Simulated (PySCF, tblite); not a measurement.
# C₆H₁₄AsB: geometry, infrared bands and NMR shifts

Aim: predict the infrared bands and NMR shifts of C₆H₁₄AsB (`C=C(C)B[As](C)CC`).

Computed with tblite 0.8.0 and PySCF 2.14.0, with density-fitted response routines of our own, on a single molecule in the gas phase. Atoms are numbered from 0 throughout.

## 1. Starting geometry

22 atoms, charge 0, multiplicity 1; geometry from: force field or distance geometry start.

Bonds of the start (Å): C0–C1 1.32, C1–C2 1.50, C1–B3 1.56, B3–As4 1.99, As4–C5 1.89, As4–C6 1.90, C6–C7 1.52, C0–H8 1.07, C0–H9 1.09, C2–H10 1.11, C2–H11 1.11, C2–H12 1.10, B3–H13 1.19, C5–H14 1.13, C5–H15 1.11, C5–H16 1.13, C6–H17 1.13, C6–H18 1.10, C7–H19 1.11, C7–H20 1.09, C7–H21 1.13.

## 2. Relaxing the molecule with GFN2-xTB

What the job is given:

```
{"job": {"kind": "relax", "xc": "GFN2-xTB", "basis": "xTB"}, "charge": 0, "multiplicity": 1}
C     -1.797700     0.329600    -1.925300
C     -2.138800     0.372000    -0.646600
C     -3.490900    -0.160900    -0.269900
B     -1.187100     0.921700     0.467400
As     0.712000     0.353800     0.679900
C      1.455100     0.169200     2.403500
C      1.692000    -0.207500    -0.850300
C      3.085100    -0.656000    -0.432100
H     -2.425600    -0.037500    -2.705700
H     -0.812300     0.717200    -2.167200
H     -4.200800     0.685800    -0.135600
H     -3.461900    -0.744300     0.668800
H     -3.912200    -0.800000    -1.053100
H     -1.739000     1.311000     1.452200
H      0.808500     0.577900     3.230600
H      2.461700     0.640700     2.482900
H      1.653800    -0.919100     2.622100
H      1.207600    -1.134600    -1.288400
H      1.833600     0.524800    -1.656600
H      3.128400    -0.655200     0.678600
H      3.846800     0.041300    -0.778100
H      3.271100    -1.711200    -0.777900
```

On the command line:

```sh
$ OMP_NUM_THREADS=1 python probes_run.py task.json out
```

This one command runs all jobs of the session in turn.

**Question.** This job is followed by: GFN2-xTB harmonic vibrations, gas phase; GIAO PBE0/pcSseg-1 NMR shielding, non-relativistic, gas phase. What will the session give for the following? strongest single infrared mode (GFN2-xTB); zero-point energy (GFN2-xTB); ¹³C shifts against TMS (PBE0/pcSseg-1); ¹H shifts against TMS (PBE0/pcSseg-1, means over atoms taken as alike); ¹¹B shifts against BF3·OEt2 (PBE0/pcSseg-1); ⁷⁵As shifts against AsH3 (PBE0/pcSseg-1).

The runs gave:

| quantity | value |
| --- | --- |
| strongest single infrared mode (GFN2-xTB) | 2580 cm⁻¹, 155 km/mol |
| zero-point energy (GFN2-xTB) | 113.9 kcal/mol |
| ¹³C shifts against TMS (PBE0/pcSseg-1) | 165.2, 138.7, 30.1, 27.3, 16.2, 6.9 ppm |
| ¹H shifts against TMS (PBE0/pcSseg-1, means over atoms taken as alike) | 9.09, 6.08, 5.75, 2.13, 1.83, 1.29, 1.27 ppm |
| ¹¹B shifts against BF3·OEt2 (PBE0/pcSseg-1) | 96.7 ppm |
| ⁷⁵As shifts against AsH3 (PBE0/pcSseg-1) | 528 ppm |

Over 181 steps the energy fell by 1.831 eV; of the close pairs, As4–C6 changed most, 1.902 to 2.007 Å. No mode is imaginary among the 60: a minimum at this level. The strongest single mode, at 2580 cm⁻¹, moves mainly H13. GFN2-xTB is a fitted tight-binding method: band positions and strengths are rough. Its intensities can rank the bands wrongly. At PBE0/pcSseg-1: The largest span, 294 ppm, is at As4, where the paramagnetic term is -1420 ppm. Spin-orbit coupling is left out, which matters for shieldings and couplings at and beside the heavy atoms.

Wall times with 22 atoms in the input: PBE0/pcSseg-1 NMR shielding in PySCF, 94 s, on one thread of Arm Neoverse N1. Each time covers all that its run computed. The hosts were shared with other jobs, which can slow a run.
